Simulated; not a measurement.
# TlBr: the cost of one run

Program: an electronic-structure code. Level of theory: DFT PBE, scalar-relativistic, plane waves, PAW. These are calculated values, not measurements.

## Step 1: The structure to begin with

Symmetry: Cmmm, No. 65, orthorhombic system. The conventional cell has a = 6.653 Å, b = 7.413 Å, c = 2.809 Å, α = 90.00°, β = 90.00°, γ = 90.00°. Tl (site symmetry mmm) has 2 Tl at 2.81 Å as nearest neighbours. Br (site symmetry mmm) is surrounded by 2 Br at 2.81 Å.

Coordinates:

```
Tl Br
1.0
     3.32637   -3.70675    0.00000
     3.32637    3.70675    0.00000
     0.00000    0.00000    2.80860
Tl Br
1 1
Direct
  0.50000 0.50000 0.00000
  0.00000 0.00000 0.00000
```

The cell is invented: random cell by space group and Wyckoff sites (Cmmm, No. 65). The dimensions are guesses.

## Step 2: A first look at the guess

File input.yaml:

```yaml
crystal:
  lattice:
    - [3.32637447, -3.706749, 0.0]
    - [3.32637447, 3.706749, 0.0]
    - [0.0, 0.0, 2.80860207]
  atoms:
    - { symbol: Tl, position: [0.5, 0.5, 0.0] }
    - { symbol: Br, position: [0.0, 0.0, 0.0] }
basis:
  ecutwfc: 420
kpoints:
  mp_grid: { grid: [4, 4, 6] }
hamiltonian:
  xc: pbe
scf:
  occupations: { method: gaussian, width: 0.1 }
  lower_state_search: "off"
output:
  forces: true
  stress: true
  eigenvalues: true
```

On the command line:

```bash
> dft run input.yaml --threads 1 --pin off --max-ram 2048MiB --backend cpu --events-out ev --progress --plain --runs-dir out
```

**Question.** How long does this run take on 1 thread of Arm Neoverse V2, shared host, and how much memory does it need?

About 1.4 s, with a peak of 0.31 GiB.
